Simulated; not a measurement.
# CH2ClNSe (SMILES NC(Cl)=[Se]): B3LYP/6-31G(d) (spherical functions)

What is the vertical singlet–triplet gap of CH2ClNSe at B3LYP/6-31G* (spherical functions)? 

The calculation is run with an electronic-structure code.

120 further runs of the same task are left out: 120 set aside as unsound or not needed. Runs told in other sessions of the task aren't counted.

## (1) Starting point

CH2ClNSe: 6 atoms, total charge 0, spin state singlet. SMILES: `NC(Cl)=[Se]`. The coordinates come from a PBE0-D4/def2-TZVP relaxation. This is one conformer, not always the lowest.

Bond lengths: N1–C2 1.331 Å, C2–Cl3 1.738 Å, C2–Se4 1.777 Å, N1–H5 1.006 Å, N1–H6 1.006 Å. Angles: N1–C2–Cl3 111.3°, N1–C2–Se4 125.7°, Cl3–C2–Se4 123.1°, C2–N1–H5 121.6°, C2–N1–H6 118.3°, H5–N1–H6 120.1°.

## (2) A single-point energy at B3LYP/6-31G(d) (spherical functions)

in.yaml reads:

```yaml
basis:
  gaussian:
    orbitals: 6-31G_st_-spherical.json
crystal:
  periodic: [false, false, false]
  atoms:
    - symbol: N
      position_ang: [-0.536000, 0.516800, 0.164200]
    - symbol: C
      position_ang: [0.388900, -0.379500, -0.171400]
    - symbol: Cl
      position_ang: [1.079300, -1.129200, 1.235900]
    - symbol: Se
      position_ang: [0.883700, -0.787400, -1.828700]
    - symbol: H
      position_ang: [-0.768000, 0.699100, 1.126000]
    - symbol: H
      position_ang: [-1.005800, 1.016200, -0.572200]
total_charge: 0
hamiltonian:
  xc: {name: B3LYP}
accuracy: high
output: {orbitals: {seedname: orbitals}}
```

The basis set 6-31G* is read from a file made from the Basis Set Exchange's data (not shown).

On the command line:

```
$ dft run in.yaml --threads 1 --pin off --max-ram 2610MiB --events-out events.jsonl --progress --plain --runs-dir runs
```

Output:

```text
Warning: RAYON_NUM_THREADS=1 ignored (pool sized by the plan → 1); use --threads N
Functional definition: B3LYP
  name "B3LYP"
  parameter a0 = 0.2
  parameter ax = 0.72
  parameter ac = 0.81
  exchange = (1 - a0 - ax)*slater_x + ax*b88_x + a0*exact_x
  correlation = (1 - ac)*vwn_rpa_c + ac*lyp_c
1733 factors; integrals over basis functions are off by at most 3.9e-9 eV
mean field evaluation 1: about -80420.8270 eV, gradient 3.9e1 eV
mean field evaluation 2: about -80416.4192 eV, gradient 5.8e1 eV
mean field evaluation 4: about -80423.8606 eV, gradient 5.3e0 eV
mean field evaluation 8: about -80424.0691 eV, gradient 9.9e-1 eV
mean field evaluation 16: about -80424.0716 eV, gradient 8.4e-5 eV
mean field -80424.07161898 eV, -2955.5301186037 hartree, gradient 4.7e-8 eV, S^2 0.000000; 0 other end points of the search recorded, 0 dependent functions left out
reference -80424.07165269 eV, -2955.5301198427 hartree; 33, 33 occupied and 49, 49 virtual orbitals, 1733 factors
Total energy: -80424.07165269 eV, -2955.5301198427 hartree
```

It took 2.9 s on 1 thread of AMD EPYC 9R45 (Zen 5), shared host; peak memory 0.29 GiB.

## (3) The triplet

in.yaml reads:

```yaml
crystal:
  periodic: [false, false, false]
  atoms:
    - {symbol: N, position_ang: [-0.536000, 0.516800, 0.164200]}
    - {symbol: C, position_ang: [0.388900, -0.379500, -0.171400]}
    - {symbol: Cl, position_ang: [1.079300, -1.129200, 1.235900]}
    - {symbol: Se, position_ang: [0.883700, -0.787400, -1.828700]}
    - {symbol: H, position_ang: [-0.768000, 0.699100, 1.126000]}
    - {symbol: H, position_ang: [-1.005800, 1.016200, -0.572200]}
basis:
  gaussian:
    orbitals: 6-31G_st_-spherical.json
total_charge: 0
magnetization:
  spin_polarized: true
  initial_magnetization: 2
hamiltonian:
  xc: {name: B3LYP}
accuracy: high
output:
  orbitals: {seedname: orbitals}
```

The basis set 6-31G* is read from a file made from the Basis Set Exchange's data (not shown).

On the command line:

```
$ dft run in.yaml --threads 1 --pin off --max-ram 2610MiB --events-out events.jsonl --progress --plain --runs-dir runs
```

Output:

```text
Warning: RAYON_NUM_THREADS=1 ignored (pool sized by the plan → 1); use --threads N
Functional definition: B3LYP
  name "B3LYP"
  parameter a0 = 0.2
  parameter ax = 0.72
  parameter ac = 0.81
  exchange = (1 - a0 - ax)*slater_x + ax*b88_x + a0*exact_x
  correlation = (1 - ac)*vwn_rpa_c + ac*lyp_c
1733 factors; integrals over basis functions are off by at most 3.9e-9 eV
mean field evaluation 1: about -80415.7117 eV, gradient 3.5e1 eV
mean field evaluation 2: about -80397.4662 eV, gradient 6.5e1 eV
mean field evaluation 4: about -80420.8272 eV, gradient 3.9e0 eV
mean field evaluation 8: about -80421.0404 eV, gradient 2.3e-1 eV
mean field evaluation 16: about -80421.0407 eV, gradient 4.7e-4 eV
mean field evaluation 32: about -80421.0550 eV, gradient 4.5e-6 eV
mean field evaluation 64: about -80421.0549 eV, gradient 1.9e-5 eV
mean field -80421.05495347 eV, -2955.4192581911 hartree, gradient 1.2e-8 eV, S^2 2.005388; 3 other end points of the search recorded, 0 dependent functions left out
reference -80421.05498724 eV, -2955.4192594321 hartree; 34, 32 occupied and 48, 50 virtual orbitals, 1733 factors
Total energy: -80421.05498724 eV, -2955.4192594321 hartree
```

It took 13 s on 1 thread of AMD EPYC 9R45 (Zen 5), shared host; peak memory 0.47 GiB.

## (4) Outcome

At B3LYP/6-31G* (spherical functions):

| quantity | value |
| --- | --- |
| singlet: total energy | -2955.53012 Eh |
| singlet: HOMO energy | -5.91 eV |
| singlet: LUMO energy | -1.53 eV |
| singlet: HOMO–LUMO gap | 4.38 eV |
| triplet: total energy | -2955.41926 Eh |
| triplet: HOMO energy (highest over α and β) | -3.31 eV |
| triplet: ⟨S²⟩ | 2.005 |
| vertical energy of the triplet above the singlet | 3.017 eV |

**Reading.** At this shape the triplet lies 3.02 eV (291 kJ/mol) above the singlet.
